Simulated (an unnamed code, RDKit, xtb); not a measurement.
# Isomers of C3H5NS2Si, a sample narrowed down, part 2 of 2

Which of a sample of isomers of C3H5NS2Si is the most stable in the gas at 298.15 K, and what are its properties? The sample is small against all isomers, and the most stable one of this formula need not be in it.

xtb, the unnamed code and PySCF; isolated molecules. The steps go on from the part before.

### 7 Are they minima? Harmonic frequencies

The lowest few in one piece go on as finalists. In this search the thermal terms come from GFN2-xTB at its own nearest minimum. The first, c067a:

Input file start.xyz:

```xyz
12
c067a
C     -4.781849     0.731729    -0.162700
C     -0.939426     0.283632    -1.260544
C     -1.075772    -1.229278    -1.205449
N     -5.722975     1.280777    -0.565240
S     -1.497276     1.067380     0.321740
S     -2.818642    -1.758987    -0.861988
Si    -3.262402    -0.136867     0.475403
H     -3.557543    -0.487845     1.883798
H     -1.514014     0.705948    -2.097560
H      0.115931     0.574285    -1.376391
H     -0.823085    -1.675700    -2.179518
H     -0.415128    -1.657260    -0.438043
```

On the command line:

```bash
$ xtb start.xyz --gfn 2 --ohess tight
```

Output, shortened:

```text
* xtb version 6.7.1
[...]
          :  # basis functions                  51          :
[...]
          :  # electrons                        38          :
[...]
          :  Hamiltonian                  GFN2-xTB          :
[...]
          :  net charge                          0          :
          :  unpaired electrons                  0          :
[...]
   *** convergence criteria satisfied after 14 iterations ***
[...]
   *** GEOMETRY OPTIMIZATION CONVERGED AFTER 14 ITERATIONS ***
[...]
   *** convergence criteria satisfied after 3 iterations ***
[...]
         ::                     SUMMARY                     ::
         :::::::::::::::::::::::::::::::::::::::::::::::::::::
         :: total energy             -20.107776745431 Eh    ::
         :: gradient norm              0.000209063472 Eh/a0 ::
         :: HOMO-LUMO gap              3.212996441762 eV    ::
         ::.................................................::
         :: SCC energy               -20.347965241499 Eh    ::
         :: -> isotropic ES            0.030344198149 Eh    ::
         :: -> anisotropic ES          0.002284912380 Eh    ::
         :: -> anisotropic XC          0.022874408493 Eh    ::
         :: -> dispersion             -0.011733096839 Eh    ::
         :: repulsion energy           0.240188496068 Eh    ::
         :: add. restraining           0.000000000000 Eh    ::
         :: total charge               0.000000000000 e     ::
         :::::::::::::::::::::::::::::::::::::::::::::::::::::
[...]
        19        2.0000           -0.3938413             -10.7170 (HOMO)
        20                         -0.2757659              -7.5040 (LUMO)
[...]
molecular dipole:
                 x           y           z       tot (Debye)
 q only:        0.629      -0.386       0.231
   full:        1.295      -0.649       0.182       3.711
molecular quadrupole (traceless):
[...]
          | TOTAL ENERGY              -20.107776745442 Eh   |
          | TOTAL ENTHALPY            -20.022818687604 Eh   |
          | TOTAL FREE ENERGY         -20.066468346362 Eh   |
          | GRADIENT NORM               0.000209016957 Eh/α |
[...]
```

### 8 Thermal terms of the finalists

As xtb prints them, at 298.15 K, with its own treatment of low modes:

| label | SMILES | spin | lowest mode (cm⁻¹) | zero-point (kcal/mol) | G − E (kcal/mol) |
| --- | --- | --- | --- | --- | --- |
| c067a | N#C[SiH]1SCCS1 | singlet | 48 | 47.3 | 25.9 |
| c507a | N#C[C@@H]1CS[SiH2]S1 | singlet | 53 | 45.9 | 24.8 |
| c720a | [SiH3]Sc1cncs1 | singlet | 20 | 43.7 | 22.6 |

### 9 Last filter: a higher level

Each finalist gets a single point at CCSD(T)/def2-SVP + MP2/def2-TZVPP - MP2/def2-SVP.

c067a, CCSD(T)/def2-SVP:

Input file input.yaml:

```yaml
basis:
  gaussian:
    orbitals: def2-SVP
crystal:
  periodic: [false, false, false]
  atoms:
    - {symbol: C, position_ang: [-4.781849, 0.731729, -0.162700]}
    - {symbol: C, position_ang: [-0.939426, 0.283632, -1.260544]}
    - {symbol: C, position_ang: [-1.075772, -1.229278, -1.205449]}
    - {symbol: N, position_ang: [-5.722975, 1.280777, -0.565240]}
    - {symbol: S, position_ang: [-1.497276, 1.067380, 0.321740]}
    - {symbol: S, position_ang: [-2.818642, -1.758987, -0.861988]}
    - {symbol: Si, position_ang: [-3.262402, -0.136867, 0.475403]}
    - {symbol: H, position_ang: [-3.557543, -0.487845, 1.883798]}
    - {symbol: H, position_ang: [-1.514014, 0.705948, -2.097560]}
    - {symbol: H, position_ang: [0.115931, 0.574285, -1.376391]}
    - {symbol: H, position_ang: [-0.823085, -1.675700, -2.179518]}
    - {symbol: H, position_ang: [-0.415128, -1.657260, -0.438043]}
correlation:
  method: ccsd_t
  frozen_orbitals: {"N": 1, S: 5, H: 0, Si: 5, C: 1}
```

On the command line:

```bash
$ dft run input.yaml --threads 4 --pin off --max-ram 7830MiB --events-out events.jsonl --progress --plain --runs-dir runs
```

Output, shortened:

```text
Warning: RAYON_NUM_THREADS=4 ignored (pool sized by the plan → 4); use --threads N
Functional definition: HF
  name "HF"
[...]
1325 factors; integrals over basis functions are off by at most 1.2e-3 eV
[...]
mean field -34137.76210154 eV, -1254.5396178254 hartree, gradient 1.4e-6 eV, S^2 0.000000; 0 other end points of the search recorded, 0 dependent functions left out
19 core orbitals not correlated: weight in the atoms' cores, before any rotation towards them, 1.000 or more for the frozen orbitals, at most 0.000 for the correlated occupied ones
reference -34137.76210154 eV, -1254.5396178254 hartree; 19, 19 occupied and 97, 97 virtual orbitals, 1325 factors
second order -24.57927838 eV of doubles, -0.00000000 eV of singles
cycle   1  -25.18566215 eV  change   -6.1e-1 eV  update   1.3e-1
[...]
cycle   9  -26.13087934 eV  change    3.1e-6 eV  update   2.5e-5
perturbative correction -1.02083749 eV, -0.0375150858 hartree
Total energy: -34164.91381837 eV, -1255.5374250147 hartree
```

Run time: 12 s. Hardware: 4 threads of Arm Neoverse V2, shared host; peak memory 0.87 GiB.

### 10 c067a at MP2/def2-TZVPP

input.yaml, as its differences from that of step 9:

```diff
@@ -1,4 +1 @@
-basis:
-  gaussian:
-    orbitals: def2-SVP
 crystal:
@@ -9,3 +6,3 @@
     - {symbol: C, position_ang: [-1.075772, -1.229278, -1.205449]}
-    - {symbol: N, position_ang: [-5.722975, 1.280777, -0.565240]}
+    - {symbol: "N", position_ang: [-5.722975, 1.280777, -0.565240]}
     - {symbol: S, position_ang: [-1.497276, 1.067380, 0.321740]}
@@ -18,4 +15,4 @@
     - {symbol: H, position_ang: [-0.415128, -1.657260, -0.438043]}
-correlation:
-  method: ccsd_t
-  frozen_orbitals: {"N": 1, S: 5, H: 0, Si: 5, C: 1}
+basis:
+  gaussian: {orbitals: def2-TZVPP}
+correlation: {method: mp2, frozen_orbitals: {"N": 1, S: 5, H: 0, Si: 5, C: 1}}
```

On the command line:

```bash
$ dft run input.yaml --threads 4 --pin off --max-ram 7830MiB --events-out events.jsonl --progress --plain --runs-dir runs
```

Output:

```text
Warning: RAYON_NUM_THREADS=4 ignored (pool sized by the plan → 4); use --threads N
Functional definition: HF
  name "HF"
  exchange = exact_x
  correlation = 0
1898 factors; integrals over basis functions are off by at most 1.0e-3 eV
mean field evaluation 1: about -34148.5742 eV, gradient 3.8e1 eV
mean field evaluation 2: about -34149.1057 eV, gradient 3.8e1 eV
mean field evaluation 4: about -34153.3453 eV, gradient 6.8e0 eV
mean field evaluation 8: about -34153.5100 eV, gradient 4.5e-1 eV
mean field evaluation 16: about -34153.5113 eV, gradient 1.4e-6 eV
mean field -34153.51130528 eV, -1255.1183903876 hartree, gradient 1.4e-6 eV, S^2 0.000000; 0 other end points of the search recorded, 0 dependent functions left out
19 core orbitals not correlated: weight in the atoms' cores, before any rotation towards them, 1.000 or more for the frozen orbitals, at most 0.000 for the correlated occupied ones
reference -34153.51130528 eV, -1255.1183903876 hartree; 19, 19 occupied and 282, 282 virtual orbitals, 1898 factors
second order -30.85623251 eV of doubles, -0.00000000 eV of singles
Total energy: -34184.36753779 eV, -1256.2523360172 hartree
```

It took 6.6 s on 4 threads of Arm Neoverse V2, shared host; peak memory 1.1 GiB.

### 11 c507a at CCSD(T)/def2-SVP

Input file input.yaml:

```yaml
crystal:
  periodic: [false, false, false]
  atoms:
    - {symbol: C, position_ang: [-4.225756, -1.287953, -0.919915]}
    - {symbol: C, position_ang: [-3.146900, -0.428234, -0.437301]}
    - {symbol: C, position_ang: [-2.556653, 0.412216, -1.577085]}
    - {symbol: "N", position_ang: [-5.082903, -1.950525, -1.329887]}
    - {symbol: S, position_ang: [-1.203941, 1.494805, -0.961354]}
    - {symbol: S, position_ang: [-1.840882, -1.510382, 0.344413]}
    - {symbol: Si, position_ang: [-0.262842, -0.024836, 0.253573]}
    - {symbol: H, position_ang: [-3.551059, 0.237286, 0.341066]}
    - {symbol: H, position_ang: [-2.196032, -0.241443, -2.383935]}
    - {symbol: H, position_ang: [-3.325224, 1.085332, -1.985885]}
    - {symbol: H, position_ang: [0.946151, -0.657175, -0.340058]}
    - {symbol: H, position_ang: [0.103699, 0.568049, 1.567520]}
basis:
  gaussian: {orbitals: def2-SVP}
correlation: {method: ccsd_t, frozen_orbitals: {"N": 1, S: 5, H: 0, Si: 5, C: 1}}
```

On the command line:

```bash
$ dft run input.yaml --threads 4 --pin off --max-ram 7830MiB --events-out events.jsonl --progress --plain --runs-dir runs
```

Output, shortened:

```text
Warning: RAYON_NUM_THREADS=4 ignored (pool sized by the plan → 4); use --threads N
Functional definition: HF
  name "HF"
[...]
1326 factors; integrals over basis functions are off by at most 9.6e-4 eV
[...]
mean field -34137.14855917 eV, -1254.5170705591 hartree, gradient 2.5e-6 eV, S^2 0.000000; 0 other end points of the search recorded, 0 dependent functions left out
19 core orbitals not correlated: weight in the atoms' cores, before any rotation towards them, 1.000 or more for the frozen orbitals, at most 0.000 for the correlated occupied ones
reference -34137.14855917 eV, -1254.5170705591 hartree; 19, 19 occupied and 97, 97 virtual orbitals, 1326 factors
second order -24.62316321 eV of doubles, -0.00000000 eV of singles
cycle   1  -25.22384755 eV  change   -6.0e-1 eV  update   1.3e-1
[...]
cycle   9  -26.18708799 eV  change   -3.0e-6 eV  update   3.1e-5
perturbative correction -1.02782592 eV, -0.0377719059 hartree
Total energy: -34164.36347308 eV, -1255.5172001983 hartree
```

Run time: 12 s. Hardware: 4 threads of Arm Neoverse V2, shared host; peak memory 0.87 GiB.

For c720a the log finds that unrestricted Hartree-Fock orbitals lie lower, a sign to watch the closed-shell reference there.

### 12 Putting it together

Energies in kcal/mol from c067a; G adds the thermal terms to the CCSD(T)/def2-SVP + MP2/def2-TZVPP - MP2/def2-SVP energy. The columns left of the relaxed level are at the tight-binding geometries.

| label | SMILES | spin | GFN2-xTB | HF/STO-3G | r2SCAN-D4/def2-SVP | B3LYP-D3(BJ)/def2-SVP | HF/def2-SVP | MP2/def2-SVP | CCSD(T)/def2-SVP + MP2/def2-TZVPP - MP2/def2-SVP | G | share at equilibrium | T1 |
| --- | --- | --- | --- | --- | --- | --- | --- | --- | --- | --- | --- | --- |
| c067a | N#C[SiH]1SCCS1 | singlet | 0.0 | 0.0 | 0.0 | 0.0 | 0.0 | 0.0 | 0.0 | 0.0 | 100.0 % | 0.012 |
| c507a | N#C[C@@H]1CS[SiH2]S1 | singlet | -10.2 | 19.9 | 14.7 | 13.5 | 14.1 | 13.1 | 15.3 | 14.1 | < 0.1 % | 0.012 |
| c720a | [SiH3]Sc1cncs1 | singlet | -12.4 | 52.0 | 27.5 | 28.9 | 41.5 | 34.1 | 35.6 | 32.3 | < 0.1 % | 0.014 |

Lowest found: c067a, `N#C[SiH]1SCCS1`, a singlet. Bond lengths: C2–C3 1.520 Å, C1–N4 1.162 Å, C2–S5 1.852 Å, C3–S6 1.854 Å, C1–Si7 1.863 Å, S5–Si7 2.142 Å, S6–Si7 2.149 Å, Si7–H8 1.481 Å, C2–H9 1.100 Å, C2–H10 1.101 Å, C3–H11 1.101 Å, C3–H12 1.099 Å. Some angles: C2–C3–S6 112.1°, C3–C2–S5 111.3°, N4–C1–Si7 179.5°, C2–S5–Si7 94.1°, C3–S6–Si7 95.4°, C1–Si7–S5 112.7°, C1–Si7–S6 107.9°, S5–Si7–S6 102.1°, C2–C3–H11 110.5°, C2–C3–H12 111.0°.

```xyz
12

C    -4.7818    0.7317   -0.1627
C    -0.9394    0.2836   -1.2605
C    -1.0758   -1.2293   -1.2054
N    -5.7230    1.2808   -0.5652
S    -1.4973    1.0674    0.3217
S    -2.8186   -1.7590   -0.8620
Si   -3.2624   -0.1369    0.4754
H    -3.5575   -0.4878    1.8838
H    -1.5140    0.7059   -2.0976
H     0.1159    0.5743   -1.3764
H    -0.8231   -1.6757   -2.1795
H    -0.4151   -1.6573   -0.4380
```

### 13 What came out

The summary covers parts 1 to 2.

```
                                 quantity                                                                  value
                   lowest structure found                                                N#C[SiH]1SCCS1, singlet
                            next finalist               N#C[C@@H]1CS[SiH2]S1, singlet, 14.1 kcal/mol higher in G
share at equilibrium, among the finalists                                                                100.0 %
                                   funnel  4 starts, 4 minima at GFN2-xTB, 7 screening runs, 3 relaxed, 3 ranked
```

In words: `N#C[SiH]1SCCS1` comes out lowest. Among the finalists first place is clear (14.1 kcal/mol); structures outside the list aren't covered. HF/STO-3G, r2SCAN-D4/def2-SVP, B3LYP-D3(BJ)/def2-SVP, HF/def2-SVP and MP2/def2-SVP already put its bonding pattern lowest among the structures in one piece; GFN2-xTB favours the singlet [SiH3]Sc1cncs1. The search is not exhaustive (a finite list of starts, one conformer a finalist), so a lower isomer can't be ruled out. Patterns outside the rules of the enumeration were met only by chance.
